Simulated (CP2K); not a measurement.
**C2H7NSi2 (SMILES CC1=N[SiH2][SiH2]1), step by step**

Wanted: a geometry optimisation (singlet C2H7NSi2, AM1), then energy and gradient (doublet [C2H7NSi2]−, AM1), then a geometry optimisation (doublet [C2H7NSi2]−, AM1), then energy and forces (singlet C2H7NSi2, AM1) of C2H7NSi2. 

The calculation is run with CP2K 2026.2.

3 further runs of the same task are left out: 1 that didn't finish, 2 set aside as unsound or not needed.

### 1 The structure to begin with

C2H7NSi2: 12 atoms, total charge 0, spin state singlet. As SMILES, `CC1=N[SiH2][SiH2]1`. The shape comes from a force field and isn't a relaxed structure. The run starts from this shape.

Bond lengths: C1–C2 1.480 Å, C2–N3 1.281 Å, N3–Si4 1.795 Å, C2–Si5 1.847 Å, Si4–Si5 2.256 Å, C1–H6 1.021 Å, C1–H7 1.107 Å, C1–H8 1.113 Å, Si4–H9 1.499 Å, Si4–H10 1.419 Å, Si5–H11 1.489 Å, Si5–H12 1.476 Å. Some angles: C1–C2–N3 124.9°, C1–C2–Si5 127.7°, N3–C2–Si5 107.2°, C2–N3–Si4 103.8°, N3–Si4–Si5 76.7°, C2–Si5–Si4 72.2°, C2–C1–H6 112.8°, C2–C1–H7 108.7°, C2–C1–H8 105.7°, N3–Si4–H9 105.8°.

### 2 A geometry optimisation at AM1 (run 1)

Input file gas.inp:

```
&GLOBAL
    PROJECT_NAME gas
    RUN_TYPE GEO_OPT
    PRINT_LEVEL LOW
&END GLOBAL

&FORCE_EVAL
    METHOD QS
    &DFT
        CHARGE 0
        MULTIPLICITY 1
        &QS
            METHOD AM1
            EPS_DEFAULT 1.0E-10
            &SE
                &COULOMB
                    CUTOFF [angstrom] 50
                    RC_RANGE [angstrom] 0
                &END COULOMB
                &EXCHANGE
                    CUTOFF [angstrom] 50
                    RC_RANGE [angstrom] 0
                &END EXCHANGE
            &END SE
        &END QS
        ! no periodic images
        &POISSON
            PERIODIC NONE
            POISSON_SOLVER ANALYTIC
        &END POISSON
        ! SCF settings
        &SCF
            SCF_GUESS ATOMIC
            EPS_SCF 1.0E-07
            MAX_SCF 100
            ADDED_MOS 2
            &DIAGONALIZATION
                ALGORITHM STANDARD
            &END DIAGONALIZATION
            &MIXING
                METHOD DIRECT_P_MIXING
                ALPHA 0.4
            &END MIXING
        &END SCF
        &PRINT
            &MOMENTS
                PERIODIC F
                REFERENCE COM
                MAX_MOMENT 1
            &END MOMENTS
            &MULLIKEN OFF
            &END MULLIKEN
            &HIRSHFELD OFF
            &END HIRSHFELD
        &END PRINT
    &END DFT
    &SUBSYS
        ! box in angstrom
        &CELL
            ABC [angstrom] 17 16.6 16.4
            PERIODIC NONE
        &END CELL
        &COORD
            C     -1.084400    -0.925800     1.336700
            C     -0.202300    -0.113500     0.468400
            N      0.660700     0.734300     0.888700
            Si     1.509900     1.256600    -0.604300
            Si    -0.038400    -0.195400    -1.369300
            H     -0.795300    -1.903100     1.389800
            H     -1.135400    -0.451100     2.334900
            H     -2.101600    -0.843100     0.893300
            H      1.179400     2.708800    -0.775800
            H      2.868100     0.847000    -0.590700
            H     -1.238700     0.327000    -2.077900
            H      0.454900    -1.496800    -1.859700
        &END COORD
        &TOPOLOGY
            &CENTER_COORDINATES
            &END CENTER_COORDINATES
        &END TOPOLOGY
    &END SUBSYS
&END FORCE_EVAL

&MOTION
    &GEO_OPT
        OPTIMIZER LBFGS
        MAX_ITER 100
        MAX_FORCE 4.5E-04
        RMS_FORCE 3.0E-04
    &END GEO_OPT
    &PRINT
        &TRAJECTORY
            &EACH
                GEO_OPT 1
            &END EACH
        &END TRAJECTORY
        &FORCES ON
            &EACH
                GEO_OPT 1
            &END EACH
        &END FORCES
        &RESTART OFF
        &END RESTART
        &RESTART_HISTORY OFF
        &END RESTART_HISTORY
    &END PRINT
&END MOTION
```

On the command line:

```
$ OMP_NUM_THREADS=1 cp2k.psmp -i gas.inp -o gas.out
```

What it wrote:

```text
CP2K| version string:                                       CP2K version 2026.2
 CP2K| Input file name                                                   gas.inp

 GLOBAL| Basis set file name                                           BASIS_SET
 GLOBAL| Potential file name                                           POTENTIAL
 GLOBAL| Coordinate file name                                      __STD_INPUT__
 GLOBAL| Method name                                                        CP2K
 GLOBAL| Project name                                                        gas
 GLOBAL| Run type                                                        GEO_OPT
 GLOBAL| FFT library                                                       FFTW3
 GLOBAL| Diagonalization library                                       ScaLAPACK
 GLOBAL| Global print level                                                  LOW
 GLOBAL| Total number of message passing processes                             1
 GLOBAL| Number of threads for this process                                    1
 GLOBAL| CPU model name                                                  UNKNOWN

 GENERATE|  Preliminary Number of Bonds generated:                             0
 GENERATE|  Achieved consistency in connectivity generation.

                                   2008 - 2015

 SEMIEMPIRICAL|                             Coulomb Integral cutoff/taper values
 SEMIEMPIRICAL| Cutoff [a.u.]                                             94.486
 SEMIEMPIRICAL| Taper  [a.u.]                                             94.486
 SEMIEMPIRICAL| Range  [a.u.]                                              0.000

 SEMIEMPIRICAL|                            Exchange Integral cutoff/taper values
 SEMIEMPIRICAL| Cutoff [a.u.]                                             94.486
 SEMIEMPIRICAL| Taper  [a.u.]                                             94.486
 SEMIEMPIRICAL| Range  [a.u.]                                              0.000

 TOTAL NUMBERS AND MAXIMUM NUMBERS

  Total number of            - Atomic kinds:                                   4
                             - Atoms:                                         12
                             - Shell sets:                                    17
                             - Shells:                                        17
                             - Primitive Cartesian functions:                102
                             - Cartesian basis functions:                     27
                             - Spherical basis functions:                     27

  Maximum angular momentum of the orbital basis functions:                     1

 SCF PARAMETERS         Density guess:                                    ATOMIC
                        --------------------------------------------------------
                        max_scf:                                             100
                        max_scf_history:                                       0
                        max_diis:                                              4
                        --------------------------------------------------------
                        eps_scf:                                        1.00E-07
                        eps_scf_history:                                0.00E+00
                        eps_diis:                                       1.00E-01
                        eps_eigval:                                     1.00E-05
                        --------------------------------------------------------
                        level_shift [a.u.]:                             0.000000
                        added MOs                                         2    0
                        --------------------------------------------------------
                        Mixing method:                           DIRECT_P_MIXING
                        --------------------------------------------------------
                        No outer SCF

 *******************************************************************************
 ***                     STARTING GEOMETRY OPTIMIZATION                      ***
 ***                                 L-BFGS                                  ***
 *******************************************************************************

 L-BFGS| RUNNING THE L-BFGS-B CODE
 L-BFGS| Machine precision = 2.220D-16

 L-BFGS| N =           36    M =            5
 L-BFGS| This problem is unconstrained.

 L-BFGS| At X0         0 variables are exactly at the bounds

 --------------------------
 OPTIMIZATION STEP:      1
 --------------------------

 Extrapolation method: initial_guess

 Number of electrons:                                                         28
 Number of occupied orbitals:                                                 14
 Number of molecular orbitals:                                                16

 Number of orbital functions:                                                 27
 Number of independent orbital functions:                                     27

 SCF WAVEFUNCTION OPTIMIZATION

[... 34 lines left out ...]
  Total energy [eV]:                                         -725.02752800687142
[... 61 lines left out ...]
  Heat of formation [kcal/mol]:                                98.13994207085884
[... 57 lines left out ...]
 SE_DIPOLE| Dipole type                                             non-periodic
[... 25 lines left out ...]
 OPT| Convergence limit for maximum gradient                        0.0004500000
[... 63 lines left out ...]
 SE_DIPOLE| Moment [a.u.]           0.11952751       0.22670933       0.59877522
[... 25 lines left out ...]
 OPT| Maximum gradient is converged                                           NO
[... 61 lines left out ...]
 SE_DIPOLE| Moment [Debye]          0.24723823       0.46678256       1.35035553
[... 27 lines left out ...]
 OPT| Convergence limit for RMS gradient                            0.0003000000
[... 61 lines left out ...]
 SE_DIPOLE| Derivative [a.u.]       0.00000000       0.00000000       0.00000000
[... 27 lines left out ...]
 OPT| RMS gradient is converged                                               NO
[... 64 lines left out ...]
 OPT| Total energy [hartree]                                      -26.6646279477
[... 37 lines left out ...]
  Step     Update method      Time    Convergence         Total energy    Change
[... 51 lines left out ...]
 OPT| Convergence limit for maximum step size                       0.0030000000
[... 51 lines left out ...]
  *** SCF run converged in    17 steps ***
[... 30 lines left out ...]
 OPT| Maximum step size is converged                                          NO
[... 57 lines left out ...]
  Total energy [eV]:                                         -725.62854778277767
[... 26 lines left out ...]
 OPT| Convergence limit for RMS step size                           0.0015000000
[... 58 lines left out ...]
  Heat of formation [kcal/mol]:                                25.85381655089743
[... 24 lines left out ...]
 OPT| RMS step size is converged                                              NO
[... 60 lines left out ...]
 SE_DIPOLE| Dipole type                                             non-periodic
[... 25 lines left out ...]
 OPT| Convergence limit for maximum gradient                        0.0004500000
[... 58 lines left out ...]
 SE_DIPOLE| Moment [a.u.]           0.13477746       0.17773684       0.44343986
[... 25 lines left out ...]
 OPT| Maximum gradient is converged                                           NO
[... 55 lines left out ...]
 SE_DIPOLE| Moment [Debye]          0.35263911       0.47530773       1.14442651
[... 27 lines left out ...]
 OPT| Convergence limit for RMS gradient                            0.0003000000
[... 54 lines left out ...]
 SE_DIPOLE| Derivative [a.u.]       0.00000000       0.00000000       0.00000000
[... 27 lines left out ...]
 OPT| RMS gradient is converged                                               NO
[... 62 lines left out ...]
 OPT| Total energy [hartree]                                      -26.6673058720
[... 37 lines left out ...]
  Step     Update method      Time    Convergence         Total energy    Change
[... 50 lines left out ...]
 OPT| Convergence limit for maximum step size                       0.0030000000
[... 51 lines left out ...]
  *** SCF run converged in    17 steps ***
[... 30 lines left out ...]
 OPT| Maximum step size is converged                                          NO
[... 58 lines left out ...]
  Total energy [eV]:                                         -725.65688163221057
[... 26 lines left out ...]
 OPT| Convergence limit for RMS step size                           0.0015000000
[... 58 lines left out ...]
  Heat of formation [kcal/mol]:                                25.30332945369941
[... 24 lines left out ...]
 OPT| RMS step size is converged                                              NO
[... 59 lines left out ...]
 SE_DIPOLE| Dipole type                                             non-periodic
[... 25 lines left out ...]
 OPT| Convergence limit for maximum gradient                        0.0004500000
[... 56 lines left out ...]
 SE_DIPOLE| Moment [a.u.]           0.13052499       0.19409027       0.46201642
[... 25 lines left out ...]
 OPT| Maximum gradient is converged                                           NO
[... 56 lines left out ...]
 SE_DIPOLE| Moment [Debye]          0.32402498       0.47963456       1.18232701
[... 27 lines left out ...]
 OPT| Convergence limit for RMS gradient                            0.0003000000
[... 54 lines left out ...]
 SE_DIPOLE| Derivative [a.u.]       0.00000000       0.00000000       0.00000000
[... 1 line left out ...]
 ENERGY| Total FORCE_EVAL ( QS ) energy [hartree]            -26.667475457586093

 L-BFGS| At iterate   22    f= -2.66675D+01    |proj g|=  4.33395D-04

 OPT| **************************************************************************
 OPT| Step number                                                             22
 OPT| Optimization method                                                  LBFGS
 OPT| Total energy [hartree]                                      -26.6674754576
 OPT| Effective energy change [hartree]                            -0.0000085607
 OPT| Decrease in energy                                                     YES
 OPT| Used time [s]                                                        0.045
 OPT|
 OPT| Maximum step size                                             0.0022557927
 OPT| Convergence limit for maximum step size                       0.0030000000
 OPT| Maximum step size is converged                                         YES
 OPT|
 OPT| RMS step size                                                 0.0010049532
 OPT| Convergence limit for RMS step size                           0.0015000000
 OPT| RMS step size is converged                                             YES
 OPT|
 OPT| Maximum gradient                                              0.0004333949
 OPT| Convergence limit for maximum gradient                        0.0004500000
 OPT| Maximum gradient is converged                                          YES
 OPT|
 OPT| RMS gradient                                                  0.0001785339
 OPT| Convergence limit for RMS gradient                            0.0003000000
 OPT| RMS gradient is converged                                              YES
 OPT| **************************************************************************
 OPT| Estimated peak process memory after this step [MiB]                    139

 *******************************************************************************
 ***                    GEOMETRY OPTIMIZATION COMPLETED                      ***
 *******************************************************************************

 write_final_structure: Optimization converged, writing XYZ file gladly:
  gas-FINAL-1_22.xyz

 write_final_structure: Optimization converged, writing CIF file gladly:
  gas-FINAL-1_22.cif

 write_final_structure: Done!

                    Reevaluating energy at the minimum

 Extrapolation method: ASPC

 Number of electrons:                                                         28
 Number of occupied orbitals:                                                 14
 Number of molecular orbitals:                                                16

 Number of orbital functions:                                                 27
 Number of independent orbital functions:                                     27

 SCF WAVEFUNCTION OPTIMIZATION

  Step     Update method      Time    Convergence         Total energy    Change
  ------------------------------------------------------------------------------
     1 P_Mix/Diag. 0.40E+00    0.0     0.00227906       -26.6674313063 -2.67E+01
     2 P_Mix/Diag. 0.40E+00    0.0     0.00171687       -26.6674438681 -1.26E-05
     3 DIIS/Diag.  0.19E-03    0.0     0.00215739       -26.6674534554 -9.59E-06
     4 DIIS/Diag.  0.11E-03    0.0     0.00023901       -26.6674751868 -2.17E-05
     5 DIIS/Diag.  0.15E-03    0.0     0.00016049       -26.6674748832  3.04E-07
     6 DIIS/Diag.  0.12E-03    0.0     0.00071648       -26.6674750855 -2.02E-07
     7 DIIS/Diag.  0.48E-05    0.0     0.00003503       -26.6674754569 -3.71E-07
     8 DIIS/Diag.  0.14E-05    0.0     0.00000803       -26.6674754575 -6.09E-10
     9 DIIS/Diag.  0.67E-06    0.0     0.00000653       -26.6674754576 -6.56E-11
    10 DIIS/Diag.  0.31E-06    0.0     0.00000201       -26.6674754576 -2.24E-11
    11 DIIS/Diag.  0.24E-06    0.0     0.00000064       -26.6674754576 -3.23E-12
    12 DIIS/Diag.  0.22E-06    0.0     0.00000144       -26.6674754576 -7.11E-13
    13 DIIS/Diag.  0.15E-06    0.0     0.00000109       -26.6674754576 -1.12E-12
    14 DIIS/Diag.  0.16E-06    0.0     0.00000057       -26.6674754576  6.54E-13
    15 DIIS/Diag.  0.13E-06    0.0     0.00000030       -26.6674754576 -4.12E-13
    16 DIIS/Diag.  0.12E-06    0.0     0.00000023       -26.6674754576 -2.49E-13
    17 DIIS/Diag.  0.98E-07    0.0     0.00000005       -26.6674754576 -1.56E-13

  *** SCF run converged in    17 steps ***

  Core-core repulsion energy [eV]:                           1862.48071174085521
  Core Hamiltonian energy [eV]:                             -1101.77444405850929
  Two-electron integral energy [eV]:                        -2972.73035768801674
  Electronic energy [eV]:                                   -2588.13962290251766

  Total energy [eV]:                                         -725.65891116166245

  Atomic reference energy [eV]:                               726.75489419621636
  Heat of formation [kcal/mol]:                                25.27397119373168

 SE_DIPOLE| Dipole type                                             non-periodic
 SE_DIPOLE| Moment [a.u.]           0.12946266       0.19140951       0.46868566
 SE_DIPOLE| Moment [Debye]          0.32906122       0.48651440       1.19128001
 SE_DIPOLE| Derivative [a.u.]       0.00000000       0.00000000       0.00000000

 ENERGY| Total FORCE_EVAL ( QS ) energy [hartree]            -26.667475457585837

 MEMORY| Estimated peak process memory [MiB]                                 139

 -------------------------------------------------------------------------------
 -                                                                             -
 -                                T I M I N G                                  -
 -                                                                             -
 -------------------------------------------------------------------------------
 SUBROUTINE                       CALLS  ASD         SELF TIME        TOTAL TIME
                                MAXIMUM       AVERAGE  MAXIMUM  AVERAGE  MAXIMUM
 CP2K                                 1  1.0    0.004    0.004    1.246    1.246
 cp_geo_opt                           1  2.0    0.000    0.000    1.236    1.236
 geoopt_lbfgs                         1  3.0    0.001    0.001    1.236    1.236
 cp_eval_at                          25  5.0    0.004    0.004    1.223    1.223
 cp_opt_gopt_step                    22  4.0    0.004    0.004    1.191    1.191
 qs_forces                           24  6.0    0.002    0.002    1.176    1.176
 qs_energies                         25  6.9    0.001    0.001    1.146    1.146
 scf_env_do_scf                      25  7.9    0.001    0.001    1.067    1.067
 scf_env_do_scf_inner_loop          476  8.9    0.033    0.033    1.065    1.065
 qs_scf_new_mos                     476  9.9    0.006    0.006    0.727    0.727
 calculate_dm_sparse                500 10.9    0.003    0.003    0.458    0.458
 cp_dbcsr_plus_fm_fm_t              500 11.9    0.007    0.007    0.453    0.453
 dbcsr_multiply_generic             500 12.9    0.022    0.022    0.345    0.345
 rebuild_ks_matrix                  500 10.8    0.001    0.001    0.263    0.263
 build_se_fock_matrix               500 11.8    0.007    0.007    0.262    0.262
 -------------------------------------------------------------------------------

 -------------------------------------------------------------------------------
```

Wall time 1.6 s (1 thread of Arm Neoverse N1, shared host); peak memory 0.14 GiB.

The path in brief:

```csv
step,energy from the first frame kept (eV),largest force (eV/Å)
1,0.0000,1.8869
2,-0.0946,0.8712
3,-0.1502,1.3637
4,-0.1706,1.2980
5,-0.1881,0.5612
6,-0.2043,0.3004
7,-0.2117,0.2813
8,-0.2352,0.4943
9,-0.2404,1.2362
10,-0.2572,0.1345
11,-0.2590,0.1158
12,-0.2596,0.3193
13,-0.2604,0.0764
14,-0.2609,0.0654
15,-0.2618,0.1202
16,-0.2628,0.1485
17,-0.2635,0.1800
18,-0.2643,0.0431
19,-0.2646,0.0446
20,-0.2650,0.1481
21,-0.2653,0.1374
22,-0.2655,0.0307
23,-0.2655,0.0307
```

After the run. Bond lengths: C1–C2 1.480 Å, C2–N3 1.275 Å, N3–Si4 1.769 Å, C2–Si5 1.896 Å, Si4–Si5 2.502 Å, C1–H6 1.120 Å, C1–H7 1.119 Å, C1–H8 1.118 Å, Si4–H9 1.460 Å, Si4–H10 1.460 Å, Si5–H11 1.460 Å, Si5–H12 1.460 Å. Some angles: C1–C2–N3 127.3°, C1–C2–Si5 121.8°, N3–C2–Si5 110.9°, C2–N3–Si4 108.1°, N3–Si4–Si5 74.0°, C2–Si5–Si4 67.0°, C2–C1–H6 109.1°, C2–C1–H7 112.5°, C2–C1–H8 109.4°, N3–Si4–H9 115.8°.

(Continued in part 2 of 4.)
